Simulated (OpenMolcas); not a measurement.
# PW91/def-TZVP (RICD fitting, C-PCM benzene) run of CH2SZn

What is the vertical electron affinity of CH2SZn at PW91/def-TZVP (RICD fitting, C-PCM benzene)? 

Program for the calculation: OpenMolcas 26.06.

4 further runs of the same task are left out: 2 that didn't finish, 2 set aside as unsound or not needed.

**1. The system as given**

The species is CH2SZn (5 atoms), meant as a singlet with charge 0. Geometry: a GFN2-xTB relaxation, a rough one for these elements and not checked as a minimum.

Bond lengths: C1–S2 1.657 Å, C1–Zn3 2.257 Å, C1–H4 1.088 Å, C1–H5 1.088 Å. Angles: S2–C1–Zn3 113.4°, S2–C1–H4 117.8°, S2–C1–H5 117.8°, Zn3–C1–H4 93.2°, Zn3–C1–H5 93.3°, H4–C1–H5 115.2°.

**2. The charge distribution at PW91/def-TZVP (RICD fitting, C-PCM benzene)**

Contents of mol.xyz:

```xyz
5

C      0.179070    -0.137220     0.203420
S      1.115330     1.150030     0.664260
Zn    -1.366890     0.389230    -1.355050
H      0.637750    -0.900660    -0.421890
H     -0.565260    -0.501370     0.909250
```

Contents of job.input:

```
* CH2SZn Kohn-Sham DFT
>>> EXPORT MOLCAS_PRINT=2

&GATEWAY
 Coord=mol.xyz
 Basis=def-TZVP
 Group=NoSym
 RICD
 RF-Input
 PCM-Model
 Solvent=benzene
 Conductor
 End of RF-Input

&SEWARD

&SCF
 KSDFT=2
 1.0 GGA_X_PW91
 1.0 GGA_C_PW91
 PrOrbitals=1 1

&LOCALISATION
 Boys
```

Started as:

```sh
export MOLCAS_MEM=1860
pymolcas job.input > job.log
```

What it wrote:

```text
--- Start Module: gateway ---
[...]
--- Stop Module: gateway /rc=_RC_ALL_IS_WELL_ ---
[...]
      Basis functions           86
[...]
--- Start Module: scf ---
[...]
       Convergence after  17 Iterations
[...]
::    Total KS-DFT energy                           -2217.0018441634
[...]
      Total spin, S                                     0.0000000000
[...]
      Total electronic charge=   54.000000
      Total            charge=   -0.000000
[...]
      Dipole Moment (debye):
      Origin of the operator (angstrom)=   -0.4504    0.5331   -0.5682
                   X= -3.3098E+00               Y= -1.8551E+00               Z= -2.4412E+00           Total=  4.5117E+00
      Quadrupole Moment (debye*angstrom):
[...]
--- Stop Module: scf /rc=_RC_ALL_IS_WELL_ ---
[...]
--- Start Module: localisation ---
[...]
--- Stop Module: localisation /rc=_RC_ALL_IS_WELL_ ---
[...]
```

Wall time 9.3 s (1 thread of Arm Neoverse V2, shared host); peak memory 0.26 GiB.

Atomic charges (e):

| atom | Mulliken |
| --- | --- |
| C1 | -0.363 |
| S2 | -0.220 |
| Zn3 | +0.250 |
| H4 | +0.166 |
| H5 | +0.166 |

**3. The doublet anion**

mol.xyz is that of step 2.

Contents of job.input:

```
&GATEWAY
  Coord=mol.xyz
  Basis=def-TZVP
  Group=NoSym
  RICD
  RF-Input
  PCM-Model
  Solvent=benzene
  Conductor
  End of RF-Input

&SEWARD

&SCF
  UHF
  Charge=-1
  Spin=2
  KSDFT=2
  1.0 GGA_X_PW91
  1.0 GGA_C_PW91
  PrOrbitals=1 1
```

Started as:

```sh
export MOLCAS_MEM=1860
pymolcas job.input > job.log
```

What it wrote:

```text
--- Start Module: gateway ---
[...]
--- Stop Module: gateway /rc=_RC_ALL_IS_WELL_ ---
--- Start Module: seward ---
[...]
      Basis functions           86
--- Stop Module: seward /rc=_RC_ALL_IS_WELL_ ---
--- Start Module: scf ---
[...]
       Convergence after  22 Iterations
[...]
::    Total KS-DFT energy                           -2217.0781612888
[...]
      Total spin, S                                     0.5012638728
[...]
      Total electronic charge=   55.000000
      Total            charge=   -1.000000
[...]
      Dipole Moment (debye):
      Origin of the operator (angstrom)=   -0.4504    0.5331   -0.5682
                   X= -3.7117E+00               Y= -2.2658E+00               Z= -2.6795E+00           Total=  5.1079E+00
      Center of Charge (angstrom)
[...]
--- Stop Module: scf /rc=_RC_ALL_IS_WELL_ ---
[...]
```

Run time: 14 s. Hardware: 1 thread of Arm Neoverse V2, shared host; peak memory 0.26 GiB.

Atomic charges (e):

```
atom  Mulliken
  C1    -0.440
  S2    -0.572
 Zn3    -0.200
  H4    +0.106
  H5    +0.105
```

**4. Summary of results**

Level: PW91/def-TZVP (RICD fitting, C-PCM benzene).

```
                                         quantity           value
                     singlet CH2SZn: total energy  -2217.00184 Eh
                    singlet CH2SZn: dipole moment          4.51 D
                      singlet CH2SZn: HOMO energy        -4.84 eV
                      singlet CH2SZn: LUMO energy        -3.34 eV
                    singlet CH2SZn: HOMO–LUMO gap         1.50 eV
                      doublet anion: total energy  -2217.07816 Eh
doublet anion: HOMO energy (highest over α and β)        -0.74 eV
 doublet anion: LUMO energy (lowest over α and β)         0.04 eV
                              doublet anion: ⟨S²⟩           0.753
vertical electron affinity (to the doublet anion)        2.077 eV
```

At fixed nuclei the extra electron is bound by 2.08 eV (200 kJ/mol). Mulliken charges (singlet CH2SZn) run from -0.36 on C1 to +0.25 on Zn3.
